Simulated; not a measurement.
# HfFeF3: one geometry, two states

Aim: solve HfFeF3 (a known structure type filled with other elements, at an estimated volume) from each of its saved states, at one geometry and mesh, and see which is lowest and how they differ.

Computed, not measured: unnamed code, DFT, PBE, with U_eff = 5.84 eV on Fe d and an intersite V, plane waves, PAW.

### 1 The system as given

The structure is tetragonal, space group I4/mcm (No. 140). Conventional cell: a = 5.396 Å, b = 5.396 Å, c = 7.222 Å, α = 90.00°, β = 90.00°, γ = 90.00°. Hf (site symmetry 4/m) has 4 F at 1.92 Å as nearest neighbours. F (site symmetry m2m) is surrounded by 2 Fe at 1.74 to 2.08 Å and 2 Hf at 1.92 Å. Fe (site symmetry mmm) is surrounded by 6 F at 1.74 to 2.08 Å. F (site symmetry -42m) has 2 Fe at 1.81 Å as nearest neighbours.

Structure file:

```cif
data_structure
_symmetry_space_group_name_H-M 'P 1'
_symmetry_Int_Tables_number 1
_cell_length_a 5.2536
_cell_length_b 5.2536
_cell_length_c 5.2536
_cell_angle_alpha 118.193
_cell_angle_beta 118.193
_cell_angle_gamma 93.159
_cell_volume 105.16
loop_
_atom_site_label
_atom_site_type_symbol
_atom_site_fract_x
_atom_site_fract_y
_atom_site_fract_z
_atom_site_occupancy
Hf1 Hf 0.00000 0.00000 0.00000 1
Hf2 Hf 0.50000 0.50000 0.00000 1
F1 F 0.72768 0.22768 0.95536 1
F2 F 0.22768 0.27232 0.50000 1
F3 F 0.27232 0.77232 0.04464 1
F4 F 0.77232 0.72768 0.50000 1
Fe1 Fe 0.50000 0.00000 0.50000 1
Fe2 Fe 0.00000 0.50000 0.50000 1
F5 F 0.75000 0.25000 0.50000 1
F6 F 0.25000 0.75000 0.50000 1
```

The states: A, Fe7 up, Fe8 up (collinear spin); B, Fe7 up, Fe8 down (collinear spin). Each run reads its own saved solution as saved_state.

### 2 State A: the run

Contents of input.yaml:

```yaml
crystal:
  lattice:
    - [-2.6982222, 2.6982222, 3.61109733]
    - [2.6982222, -2.6982222, 3.61109733]
    - [2.6982222, 2.6982222, -3.61109733]
  atoms:
    - { symbol: Hf, position: [0.0, 0.0, 0.0] }
    - { symbol: Hf, position: [0.5, 0.5, 0.0] }
    - { symbol: F, position: [0.72768, 0.22768, 0.95536] }
    - { symbol: F, position: [0.22768, 0.27232, 0.5] }
    - { symbol: F, position: [0.27232, 0.77232, 0.04464] }
    - { symbol: F, position: [0.77232, 0.72768, 0.5] }
    - { symbol: Fe, position: [0.5, 0.0, 0.5], spin: 4.0 }
    - { symbol: Fe, position: [0.0, 0.5, 0.5], spin: 4.0 }
    - { symbol: F, position: [0.75, 0.25, 0.5] }
    - { symbol: F, position: [0.25, 0.75, 0.5] }
  symmetry: { detect: false, time_reversal: true }
kpoints:
  mp_grid: { grid: [5, 5, 5], shift: [0, 0, 0] }
magnetization:
  spin_polarized: true
scf:
  occupations: { method: cold, width: 0.022 }
  lower_state_search: "off"
  max_iter: 200
hamiltonian:
  pseudopotentials: { kind: paw }
  xc: pbe
  hubbard:
    projectors: all-electron-ortho-atomic
    sites:
      - { species: Fe, l: d, u_eff: 5.84 }
      - { species: F, l: p, u_eff: 0.0 }
    v: [{ species: [Fe, F], l: [d, p], v: 0.43, r_cut: 2.085 }]
basis:
  ecutwfc: 420
  fft_grid_basis: typed
output:
  forces: true
  stress: true
  eigenvalues: true
  bader: true
  populations: true
  elf: true
  write_potential: true
  volumetric_format: npy
  dos:
    e_range: [-12, 8]
    de: 0.05
    projected: { site_lists: { F: [F], Fe: [Fe], Hf: [Hf] } }
checkpoint:
  read: saved_state
```

What it wrote, shortened:

```text
Warning: checkpoint.read: basis.xc_grid differs: saved 1, current 2 (points along each axis for each point of the dense box; where the key is left out runs that use forces, runs that use the stress, dielectric runs by a finite field, finite-displacement phonons, runs of [...]
Warning: RAYON_NUM_THREADS=2 ignored (pool sized by the plan → 2); use --threads N
Hf: projections on atomic orbitals take those of the free atom [Kr 4d10] 4f14 5s2 5p6 5d2 6s2, of charge +0.00 (hamiltonian.pseudopotentials.projection_atoms); the dataset's partial waves leave at most 4.9e-5 of an orbital's norm unspanned inside its sphere
F: projections on atomic orbitals take those of the free atom [He] 2s2 2p5, of charge +0.00 (hamiltonian.pseudopotentials.projection_atoms); the dataset's partial waves leave at most 1.6e-8 of an orbital's norm unspanned inside its sphere
Fe: projections on atomic orbitals take those of the free atom [Ne] 3s2 3p6 3d6 4s2, of charge +0.00 (hamiltonian.pseudopotentials.projection_atoms); the dataset's partial waves leave at most 1.1e-6 of an orbital's norm unspanned inside its sphere
[...]
Pseudopotentials: kind: paw
Pseudopotential: Hf, paw, valence charge 26, recommended cutoff 420 eV (normal), Hf.paw
Pseudopotential: F, paw, valence charge 7, recommended cutoff 420 eV (normal), F.paw
Pseudopotential: Fe, paw, valence charge 16, recommended cutoff 420 eV (normal), Fe.paw
Functional definition: PBE
[...]
Crystal: 10 atoms, lattice volume = 105.161 Å³
[...]
  atom   1  Hf     0.00000000    -0.00000013     0.00000005
  atom   2  Hf     0.00000003    -0.00000008     0.00000002
  atom   3  F      2.21971831     2.21973694     0.00010932
  atom   4  F     -2.21977153     2.21979764     0.00002135
  atom   5  F     -2.21971829    -2.21973695    -0.00010933
  atom   6  F      2.21977152    -2.21979764    -0.00002135
  atom   7  Fe     0.00000005     0.00000005    -0.00000002
  atom   8  Fe    -0.00000001     0.00000002    -0.00000000
[...]
--- Stress (GPa, compression-positive) ---
      113.364360       0.001964       0.000451
        0.001977     113.363831       0.000417
        0.000468       0.000410      25.676586
  P = ⅓ Tr σ = 84.1349 GPa (841.349 kbar)
--- Band table (eV; the first three rows and the last of 126) ---
[...]
Occupation matrices written to <dir>
--- Löwdin populations: 10 sites ---
  site symbol       q [e]    m [muB]
     0     Hf     25.3988     0.1029
     1     Hf     25.3988     0.1029
     2      F      7.2248     0.0257
     3      F      7.2248     0.0257
     4      F      7.2248     0.0257
     5      F      7.2248     0.0257
     6     Fe     15.4297     0.9542
     7     Fe     15.4297     0.9542
     8      F      7.5283    -0.0100
     9      F      7.5283    -0.0100
  spilling = 0.003075 (of n_electrons = 126.000000)
--- Bader charges: 10 sites ---
  site symbol  charge [e]  shift [e]    m [muB]
     0     Hf      1.4717     0.0083     0.0856
     1     Hf      1.4717     0.0083     0.0856
     2      F     -0.7846     0.0090     0.0426
     3      F     -0.7846     0.0089     0.0425
     4      F     -0.7846     0.0090     0.0426
     5      F     -0.7846     0.0089     0.0425
     6     Fe      0.9003     0.0168     0.9392
     7     Fe      0.9003     0.0167     0.9392
     8      F     -0.8027     0.0072    -0.0059
     9      F     -0.8027     0.0072    -0.0059
  estimated error of the sums over rays = 8.0e-4 e
```

Wall time 3.5 min (2 threads of an Arm CPU, shared host); peak memory 1.1 GiB.

### 3 State A: levels and charges

Counts of states in windows (eV from the Fermi level; tetrahedra), total and projected:

```csv
from,to,total,up,down,F p,Fe d,Hf d
-8.0,-7.0,6.99,3.39,3.58,6.11,0.64,0.08
-7.0,-6.0,0.00,0.00,0.00,0.00,0.00,0.00
-6.0,-5.0,0.51,0.35,0.16,0.02,0.37,0.11
-5.0,-4.0,2.95,2.09,0.86,0.23,2.44,0.22
-4.0,-3.0,7.36,4.43,2.93,0.94,5.94,0.19
-3.0,-2.0,4.15,1.65,2.49,0.78,2.48,0.51
-2.0,-1.0,1.04,0.49,0.56,0.07,0.05,0.56
-1.0,0.0,1.75,0.95,0.81,0.06,0.03,1.27
0.0,1.0,6.37,2.98,3.38,0.44,0.34,5.11
1.0,2.0,5.58,2.88,2.69,0.41,0.59,3.99
2.0,3.0,3.17,1.61,1.57,0.25,1.58,0.68
3.0,4.0,3.31,1.43,1.88,0.28,1.55,0.62
4.0,5.0,4.09,1.68,2.42,0.28,0.95,1.28
```

By element, from the tables in the log (a charge is positive for electrons lost): Löwdin charges also hold the electrons that the projection spills.

```csv
element,atoms,Bader charge (e),Bader volume (Å³),Löwdin charge (e),"Bader moment, size (μB)"
Hf,2,+1.47,17.5,+0.60,0.09
F,6,-0.80 to -0.78,8.2 to 10.7,-0.53 to -0.22,0.01 to 0.04
Fe,2,+0.90,8.0,+0.57,0.94
```

The Löwdin projection spills 0.3 % of the electrons and depends on the orbitals chosen; where it disagrees with Bader's partition, neither is an observable.

Occupation eigenvalues of the Hubbard shells (the six least like closed shells):

```csv
atom,shell,spin,eigenvalues
F3,p,up,0.90 0.90 0.94
F3,p,down,0.89 0.90 0.94
F4,p,up,0.90 0.90 0.94
F4,p,down,0.89 0.90 0.94
F5,p,up,0.90 0.90 0.94
F5,p,down,0.89 0.90 0.94
F6,p,up,0.90 0.90 0.94
F6,p,down,0.89 0.90 0.94
Fe7,d,up,0.15 0.89 0.94 0.97 0.98
Fe7,d,down,0.06 0.13 0.88 0.97 0.98
Fe8,d,up,0.15 0.89 0.94 0.97 0.98
Fe8,d,down,0.06 0.13 0.88 0.97 0.98
```

The main site moments: Fe7 up, Fe8 up.

### 4 Run from state B

Changes to input.yaml since step 2:

```diff
@@ -5,2 +5,3 @@
     - [2.6982222, 2.6982222, -3.61109733]
+  symmetry: { detect: false, time_reversal: true }
   atoms:
@@ -16,5 +17,18 @@
     - { symbol: F, position: [0.25, 0.75, 0.5] }
-  symmetry: { detect: false, time_reversal: true }
 kpoints:
   mp_grid: { grid: [5, 5, 5], shift: [0, 0, 0] }
+  band_path:
+    path:
+      - [0.0, 0.0, 0.0]
+      - [0.0, 0.0, 0.5]
+      - [0.25, 0.25, 0.25]
+      - [0.0, 0.5, 0.0]
+      - [0.0, 0.0, 0.0]
+      - [0.5, 0.5, -0.5]
+      - [0.38957802, 0.61042198, -0.38957802]
+      - [-0.38957802, 0.38957802, 0.38957802]
+      - [0.0, 0.0, 0.0]
+      - [0.0, 0.0, 0.5]
+      - [-0.27915605, 0.27915605, 0.5]
+    npoints: 6
 magnetization:
```

What it wrote, shortened:

```text
Warning: checkpoint.read: basis.xc_grid differs: saved 1, current 2 (points along each axis for each point of the dense box; where the key is left out runs that use forces, runs that use the stress, dielectric runs by a finite field, finite-displacement phonons, runs of [...]
Warning: RAYON_NUM_THREADS=2 ignored (pool sized by the plan → 2); use --threads N
Hf: projections on atomic orbitals take those of the free atom [Kr 4d10] 4f14 5s2 5p6 5d2 6s2, of charge +0.00 (hamiltonian.pseudopotentials.projection_atoms); the dataset's partial waves leave at most 4.9e-5 of an orbital's norm unspanned inside its sphere
F: projections on atomic orbitals take those of the free atom [He] 2s2 2p5, of charge +0.00 (hamiltonian.pseudopotentials.projection_atoms); the dataset's partial waves leave at most 1.6e-8 of an orbital's norm unspanned inside its sphere
Fe: projections on atomic orbitals take those of the free atom [Ne] 3s2 3p6 3d6 4s2, of charge +0.00 (hamiltonian.pseudopotentials.projection_atoms); the dataset's partial waves leave at most 1.1e-6 of an orbital's norm unspanned inside its sphere
[...]
[... 1 set-up line as earlier in the session ...]
[...]
WARN: the starting moments were not kept: 1 of 2 ended reversed and 1 kept their direction, counting a site from 0.1 of the cell's largest site moment. The largest reversed, site 7 (counted from 0, in the order of the report's site_moments_mub), started with +4.0 μB and closes at -7.7e-1 [...]
--- Stress (GPa, compression-positive) ---
      113.211613       0.004383      -0.000338
        0.004399     113.210031      -0.000271
       -0.000289      -0.000163      25.524534
  P = ⅓ Tr σ = 83.9821 GPa (839.821 kbar)
--- Band table (eV; the first three rows and the last of 126) ---
[...]
Occupation matrices written to <dir>
--- Löwdin populations: 10 sites ---
  site symbol       q [e]    m [muB]
     0     Hf     25.4009     0.1044
     1     Hf     25.4009     0.1044
     2      F      7.2244    -0.0283
     3      F      7.2244     0.0298
     4      F      7.2244    -0.0283
     5      F      7.2244     0.0298
     6     Fe     15.4290     0.9311
     7     Fe     15.4288    -0.9332
     8      F      7.5279     0.0003
     9      F      7.5279     0.0003
  spilling = 0.003071 (of n_electrons = 126.000000)
--- Bader charges: 10 sites ---
  site symbol  charge [e]  shift [e]    m [muB]
     0     Hf      1.4705     0.0083     0.0900
     1     Hf      1.4705     0.0083     0.0900
     2      F     -0.7849     0.0088    -0.0311
     3      F     -0.7850     0.0087     0.0466
     4      F     -0.7849     0.0088    -0.0311
     5      F     -0.7850     0.0087     0.0466
     6     Fe      0.9025     0.0166     0.9180
     7     Fe      0.9027     0.0165    -0.9156
     8      F     -0.8032     0.0073     0.0035
     9      F     -0.8032     0.0073     0.0035
  estimated error of the sums over rays = 8.0e-4 e
```

Wall time 4.1 min (2 threads of an Arm CPU, shared host); peak memory 1.3 GiB.

### 5 What state B looks like

Counts of states in windows (eV from the Fermi level; tetrahedra), total and projected:

```csv
from,to,total,up,down,F p,Fe d,Hf d
-8.0,-7.0,6.95,3.47,3.48,6.09,0.64,0.08
-7.0,-6.0,0.00,0.00,0.00,0.00,0.00,0.00
-6.0,-5.0,0.52,0.26,0.26,0.02,0.38,0.12
-5.0,-4.0,2.71,1.35,1.35,0.21,2.25,0.19
-4.0,-3.0,7.20,3.62,3.60,0.88,5.87,0.19
-3.0,-2.0,4.55,2.29,2.25,0.86,2.74,0.54
-2.0,-1.0,1.03,0.48,0.54,0.07,0.04,0.56
-1.0,0.0,1.75,0.94,0.81,0.06,0.03,1.26
0.0,1.0,6.07,3.12,2.95,0.40,0.27,4.93
1.0,2.0,5.81,2.80,3.01,0.43,0.65,4.11
2.0,3.0,3.26,1.60,1.66,0.24,1.56,0.78
3.0,4.0,3.38,1.69,1.70,0.34,1.70,0.55
4.0,5.0,4.18,2.12,2.05,0.26,0.94,1.30
```

Gathered by element (positive charge: electrons given up): Löwdin charges also hold the electrons that the projection spills.

```csv
element,atoms,Bader charge (e),Bader volume (Å³),Löwdin charge (e),"Bader moment, size (μB)"
Hf,2,+1.47,17.5,+0.60,0.09
F,6,-0.80 to -0.78,8.2 to 10.7,-0.53 to -0.22,0.00 to 0.05
Fe,2,+0.90,8.0,+0.57,0.92
```

Löwdin charges rest on a small set of atomic orbitals that misses 0.3 % of the electrons, so they need not add up to the cell's charge and can differ from Bader's even in sign.

Eigenvalues of the corrected shells' occupation matrices (the six least like closed shells):

```csv
atom,shell,spin,eigenvalues
F3,p,up,0.89 0.90 0.94
F3,p,down,0.90 0.91 0.94
F4,p,up,0.90 0.91 0.94
F4,p,down,0.89 0.90 0.94
F5,p,up,0.89 0.90 0.94
F5,p,down,0.90 0.91 0.94
F6,p,up,0.90 0.91 0.94
F6,p,down,0.89 0.90 0.94
Fe7,d,up,0.14 0.90 0.94 0.97 0.99
Fe7,d,down,0.06 0.14 0.87 0.97 0.98
Fe8,d,up,0.06 0.14 0.87 0.97 0.98
Fe8,d,down,0.14 0.90 0.94 0.97 0.98
```

The main site moments: Fe7 up, Fe8 down.

### 6 The states side by side

```csv
state,free energy (meV/atom),largest site moment (μB),size of the net moment (μB/cell),gap (eV),pressure (GPa),largest force (eV/Å),SCF cycles
A,2.0,0.78,2.21,metal,84.1,3.14,16
B,0.0,0.77,0.22,metal,84.0,3.13,15
```

State B lies lowest, 2.0 meV per atom under state A. The atoms are far from rest (forces to 3.1 eV/Å), so order and character hold for this geometry alone. Every run converged, so convergence alone does not show that a state is the lowest.

Limits of this run: the k mesh is coarse for a cell without a gap; atoms or cell far from equilibrium.
